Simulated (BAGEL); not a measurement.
# doublet CH5FSSi+: levels of theory compared

Wanted: a comparison of 5 runs (UHF/STO-3G, ROHF/6-31G*, UHF/6-31G*, ROHF/def2-SVP, UHF/def2-SVP) of doublet CH5FSSi+. 

Program for the calculation: BAGEL 1.2.2.

### 1 The molecule

CH5FSSi+ has 9 atoms, charge +1, and is taken as a doublet. As SMILES of the parent species, `F[SiH2]CS`. The coordinates come from a PBE0-D4/def2-TZVP relaxation. This is one conformer, not always the lowest. That shape belongs to the parent species and isn't relaxed for this state.

Bond lengths: F1–Si2 1.604 Å, Si2–C3 1.863 Å, C3–S4 1.814 Å, Si2–H5 1.485 Å, Si2–H6 1.480 Å, C3–H7 1.094 Å, C3–H8 1.092 Å, S4–H9 1.343 Å. Some angles: F1–Si2–C3 108.0°, Si2–C3–S4 111.0°, F1–Si2–H5 107.1°, F1–Si2–H6 108.2°, C3–Si2–H5 111.5°, C3–Si2–H6 110.7°, Si2–C3–H7 108.7°, Si2–C3–H8 112.7°, S4–C3–H7 105.7°, S4–C3–H8 111.1°.

### 2 The energy at UHF/STO-3G (density fitting with qzvpp-jkfit) (run 1)

hf.json

```json
{ "bagel" : [

{
  "title" : "molecule",
  "basis" : "sto-3g",
  "df_basis" : "qzvpp-jkfit",
  "angstrom" : "true",
  "geometry" : [
    { "atom" : "F", "xyz" : [   -1.203900,    1.022400,   -1.148300 ] },
    { "atom" : "Si", "xyz" : [    0.301800,    0.797000,   -0.644100 ] },
    { "atom" : "C", "xyz" : [    0.354600,   -0.800100,    0.313200 ] },
    { "atom" : "S", "xyz" : [   -0.845400,   -0.782700,    1.674000 ] },
    { "atom" : "H", "xyz" : [    1.162300,    0.735300,   -1.853000 ] },
    { "atom" : "H", "xyz" : [    0.674300,    1.938000,    0.222400 ] },
    { "atom" : "H", "xyz" : [    1.336700,   -0.892800,    0.786300 ] },
    { "atom" : "H", "xyz" : [    0.215400,   -1.677900,   -0.321900 ] },
    { "atom" : "H", "xyz" : [   -1.907300,   -0.385700,    0.954300 ] }
  ]
},
{ "title" : "uhf", "charge" : 1, "nopen" : 1 },
{ "title" : "print", "file" : "orbitals.molden", "orbitals" : "true" }

]}
```

On the command line:

```
$ BAGEL_NUM_THREADS=1 BAGEL hf.json > hf.out
```

The log of the run:

```text
* using 1 threads per process

  ===============================================================
  ===============================================================

  *** Geometry ***

  { "atom" : "F", "xyz" : [     -2.275041,      1.932056,     -2.169973 ] },
  { "atom" : "Si", "xyz" : [      0.570319,      1.506112,     -1.217173 ] },
  { "atom" : "C", "xyz" : [      0.670097,     -1.511970,      0.591862 ] },
  { "atom" : "S", "xyz" : [     -1.597574,     -1.479089,      3.163402 ] },
  { "atom" : "H", "xyz" : [      2.196429,      1.389516,     -3.501663 ] },
  { "atom" : "H", "xyz" : [      1.274242,      3.662289,      0.420275 ] },
  { "atom" : "H", "xyz" : [      2.525997,     -1.687147,      1.485892 ] },
  { "atom" : "H", "xyz" : [      0.407047,     -3.170771,     -0.608303 ] },
  { "atom" : "H", "xyz" : [     -3.604275,     -0.728867,      1.803366 ] },

  Number of auxiliary basis functions:      498

  Since a DF basis is specified, we compute 2- and 3-index integrals:
    o Being stored without compression. Storage requirement is 0.004 GB

  Number of basis functions:       33
  Number of electrons      :       50

    * METHOD: MOLECULE                             0.19

  *** Open-shell HF ***

  === Nuclear Repulsion ===
   221.2799463155

      * DIIS with orbital gradients will be used.

  === UHF iteration (sto-3g) ===
      0       -816.83473423          0.02717873           0.06
      1       -816.92212836          0.00961949           0.06
      2       -816.93288147          0.00369576           0.06
      3       -816.93521031          0.00164262           0.06
      4       -816.93641352          0.00044113           0.06
      5       -816.93655477          0.00023813           0.06
      6       -816.93661961          0.00013968           0.06
      7       -816.93664642          0.00007715           0.06
      8       -816.93665510          0.00001630           0.06
      9       -816.93665535          0.00000498           0.06
     10       -816.93665544          0.00000209           0.06
     11       -816.93665549          0.00000105           0.06
     12       -816.93665551          0.00000032           0.06
     13       -816.93665552          0.00000014           0.06
     14       -816.93665552          0.00000007           0.06
     15       -816.93665552          0.00000003           0.06
     16       -816.93665552          0.00000002           0.06
     17       -816.93665552          0.00000001           0.06
     18       -816.93665552          0.00000000           0.06
    * SCF iteration converged.

    * S^2 (UHF) is 0.7580

    * Permanent dipole moment:
           (    0.075302,     1.222037,    -1.381420) a.u.

    * METHOD: UHF                                  1.22

    * METHOD: PRINT                                0.00

  ===============================================================
```

It took 1.6 s on 1 thread of Arm Neoverse V2, shared host; peak memory 0.083 GiB.

### 3 The energy at ROHF/6-31G(d) (density fitting with qzvpp-jkfit, spherical functions) (run 2)

job.json

```json
{ "bagel" : [

{
  "title" : "molecule",
  "basis" : "6-31gs.json",
  "df_basis" : "qzvpp-jkfit",
  "angstrom" : true,
  "geometry" : [
    { "atom" : "F", "xyz" : [   -1.203900,    1.022400,   -1.148300 ] },
    { "atom" : "Si", "xyz" : [    0.301800,    0.797000,   -0.644100 ] },
    { "atom" : "C", "xyz" : [    0.354600,   -0.800100,    0.313200 ] },
    { "atom" : "S", "xyz" : [   -0.845400,   -0.782700,    1.674000 ] },
    { "atom" : "H", "xyz" : [    1.162300,    0.735300,   -1.853000 ] },
    { "atom" : "H", "xyz" : [    0.674300,    1.938000,    0.222400 ] },
    { "atom" : "H", "xyz" : [    1.336700,   -0.892800,    0.786300 ] },
    { "atom" : "H", "xyz" : [    0.215400,   -1.677900,   -0.321900 ] },
    { "atom" : "H", "xyz" : [   -1.907300,   -0.385700,    0.954300 ] }
  ]
},
{ "title" : "rohf", "charge" : 1, "nopen" : 1 },
{ "title" : "print", "file" : "orbitals.molden", "orbitals" : true }

]}
```

The basis set 6-31G* is read from a file made from the Basis Set Exchange's data (not shown).

On the command line:

```
$ BAGEL_NUM_THREADS=1 BAGEL job.json > job.out
```

The log of the run:

```text
* using 1 threads per process

  ===============================================================
  ===============================================================

  *** Geometry ***

  { "atom" : "F", "xyz" : [     -2.275041,      1.932056,     -2.169973 ] },
  { "atom" : "Si", "xyz" : [      0.570319,      1.506112,     -1.217173 ] },
  { "atom" : "C", "xyz" : [      0.670097,     -1.511970,      0.591862 ] },
  { "atom" : "S", "xyz" : [     -1.597574,     -1.479089,      3.163402 ] },
  { "atom" : "H", "xyz" : [      2.196429,      1.389516,     -3.501663 ] },
  { "atom" : "H", "xyz" : [      1.274242,      3.662289,      0.420275 ] },
  { "atom" : "H", "xyz" : [      2.525997,     -1.687147,      1.485892 ] },
  { "atom" : "H", "xyz" : [      0.407047,     -3.170771,     -0.608303 ] },
  { "atom" : "H", "xyz" : [     -3.604275,     -0.728867,      1.803366 ] },

  Number of auxiliary basis functions:      498

  Since a DF basis is specified, we compute 2- and 3-index integrals:
    o Being stored without compression. Storage requirement is 0.022 GB

  Number of basis functions:       74
  Number of electrons      :       50

    * METHOD: MOLECULE                             0.26

  *** Open-shell HF ***

  === Nuclear Repulsion ===
   221.2799463155

      * DIIS with orbital gradients will be used.

  === ROHF iteration (6-31gs.json) ===
      0       -826.20027679          0.03619653           0.16
      1       -826.33140688          0.02109840           0.15
      2       -826.36431493          0.01275545           0.15
      3       -826.38213716          0.00151210           0.15
      4       -826.38353930          0.00063574           0.15
      5       -826.38392092          0.00031698           0.15
      6       -826.38403954          0.00012936           0.15
      7       -826.38408081          0.00008858           0.15
      8       -826.38409519          0.00006391           0.15
      9       -826.38410650          0.00002867           0.15
     10       -826.38410880          0.00001342           0.15
     11       -826.38410918          0.00000697           0.15
     12       -826.38410916          0.00000365           0.15
     13       -826.38410920          0.00000128           0.15
     14       -826.38410923          0.00000039           0.15
     15       -826.38410925          0.00000018           0.15
     16       -826.38410926          0.00000012           0.15
     17       -826.38410926          0.00000007           0.15
     18       -826.38410926          0.00000004           0.15
     19       -826.38410926          0.00000003           0.15
     20       -826.38410926          0.00000002           0.15
     21       -826.38410926          0.00000001           0.15
    * SCF iteration converged.

    * S^2 (ROHF) is 0.7500

    * Permanent dipole moment:
           (   -0.210188,     1.369916,    -1.423018) a.u.

    * METHOD: ROHF                                 3.52

    * METHOD: PRINT                                0.01

  ===============================================================
```

It took 4.2 s on 1 thread of Arm Neoverse V2, shared host; peak memory 0.11 GiB.

Runs 3 to 4 aren't shown in full; the table further down has their settings and results.

### 4 The energy at UHF/def2-SVP (density fitting with qzvpp-jkfit) (run 5)

input.json

```json
{ "bagel" : [

{
  "title" : "molecule",
  "basis" : "svp",
  "df_basis" : "qzvpp-jkfit",
  "angstrom" : "true",
  "geometry" : [
    { "atom" : "F", "xyz" : [   -1.203900,    1.022400,   -1.148300 ] },
    { "atom" : "Si", "xyz" : [    0.301800,    0.797000,   -0.644100 ] },
    { "atom" : "C", "xyz" : [    0.354600,   -0.800100,    0.313200 ] },
    { "atom" : "S", "xyz" : [   -0.845400,   -0.782700,    1.674000 ] },
    { "atom" : "H", "xyz" : [    1.162300,    0.735300,   -1.853000 ] },
    { "atom" : "H", "xyz" : [    0.674300,    1.938000,    0.222400 ] },
    { "atom" : "H", "xyz" : [    1.336700,   -0.892800,    0.786300 ] },
    { "atom" : "H", "xyz" : [    0.215400,   -1.677900,   -0.321900 ] },
    { "atom" : "H", "xyz" : [   -1.907300,   -0.385700,    0.954300 ] }
  ]
},
{
  "title" : "uhf",
  "charge" : 1,
  "nopen" : 1
},
{
  "title" : "print",
  "file" : "orbitals.molden",
  "orbitals" : "true"
}

]}
```

On the command line:

```
$ BAGEL_NUM_THREADS=1 BAGEL input.json > input.out
```

The log of the run:

```text
* using 1 threads per process

  ===============================================================
  ===============================================================

  *** Geometry ***

  { "atom" : "F", "xyz" : [     -2.275041,      1.932056,     -2.169973 ] },
  { "atom" : "Si", "xyz" : [      0.570319,      1.506112,     -1.217173 ] },
  { "atom" : "C", "xyz" : [      0.670097,     -1.511970,      0.591862 ] },
  { "atom" : "S", "xyz" : [     -1.597574,     -1.479089,      3.163402 ] },
  { "atom" : "H", "xyz" : [      2.196429,      1.389516,     -3.501663 ] },
  { "atom" : "H", "xyz" : [      1.274242,      3.662289,      0.420275 ] },
  { "atom" : "H", "xyz" : [      2.525997,     -1.687147,      1.485892 ] },
  { "atom" : "H", "xyz" : [      0.407047,     -3.170771,     -0.608303 ] },
  { "atom" : "H", "xyz" : [     -3.604275,     -0.728867,      1.803366 ] },

  Number of auxiliary basis functions:      498

  Since a DF basis is specified, we compute 2- and 3-index integrals:
    o Being stored without compression. Storage requirement is 0.032 GB

  Number of basis functions:       89
  Number of electrons      :       50

    * METHOD: MOLECULE                             0.25

  *** Open-shell HF ***

  === Nuclear Repulsion ===
   221.2799463155

      * DIIS with orbital gradients will be used.

  === UHF iteration (svp) ===
      0       -825.91446802          0.03068031           0.19
      1       -826.04836606          0.01742834           0.19
      2       -826.08139508          0.01046985           0.19
      3       -826.09882352          0.00133478           0.19
      4       -826.10030009          0.00057119           0.19
      5       -826.10066478          0.00031532           0.19
      6       -826.10082821          0.00012710           0.19
      7       -826.10086047          0.00008160           0.19
      8       -826.10087715          0.00005778           0.19
      9       -826.10089050          0.00002492           0.19
     10       -826.10089279          0.00000842           0.19
     11       -826.10089299          0.00000351           0.19
     12       -826.10089303          0.00000182           0.19
     13       -826.10089304          0.00000085           0.19
     14       -826.10089305          0.00000039           0.19
     15       -826.10089305          0.00000020           0.19
     16       -826.10089305          0.00000012           0.19
     17       -826.10089305          0.00000009           0.19
     18       -826.10089305          0.00000005           0.19
     19       -826.10089305          0.00000003           0.19
     20       -826.10089305          0.00000001           0.19
     21       -826.10089305          0.00000001           0.19
    * SCF iteration converged.

    * S^2 (UHF) is 0.7622

    * Permanent dipole moment:
           (   -0.249678,     1.353447,    -1.389929) a.u.

    * METHOD: UHF                                  4.35

    * METHOD: PRINT                                0.01

  ===============================================================
```

Wall time 4.8 s (1 thread of Arm Neoverse V2, shared host); peak memory 0.13 GiB.

### 5 The series

```
run                                                                level  energy (Eh)   ⟨S²⟩  wall time
  1                        UHF/STO-3G (density fitting with qzvpp-jkfit)  -816.936656  0.758      1.6 s
  2  ROHF/6-31G* (density fitting with qzvpp-jkfit, spherical functions)  -826.384109  0.750      4.2 s
  3   UHF/6-31G* (density fitting with qzvpp-jkfit, spherical functions)  -826.389093  0.762      4.2 s
  4                     ROHF/def2-SVP (density fitting with qzvpp-jkfit)  -826.095961  0.750      4.8 s
  5                      UHF/def2-SVP (density fitting with qzvpp-jkfit)  -826.100893  0.762      4.8 s
```

### 6 What came out

| quantity | value |
| --- | --- |
| run 5: total energy | -826.10089 Eh |
| run 5: ⟨S²⟩ | 0.762 |

In words: In run 1 the basis is minimal, so the values are rough. All runs together took 20 s, the longest 4.8 s.
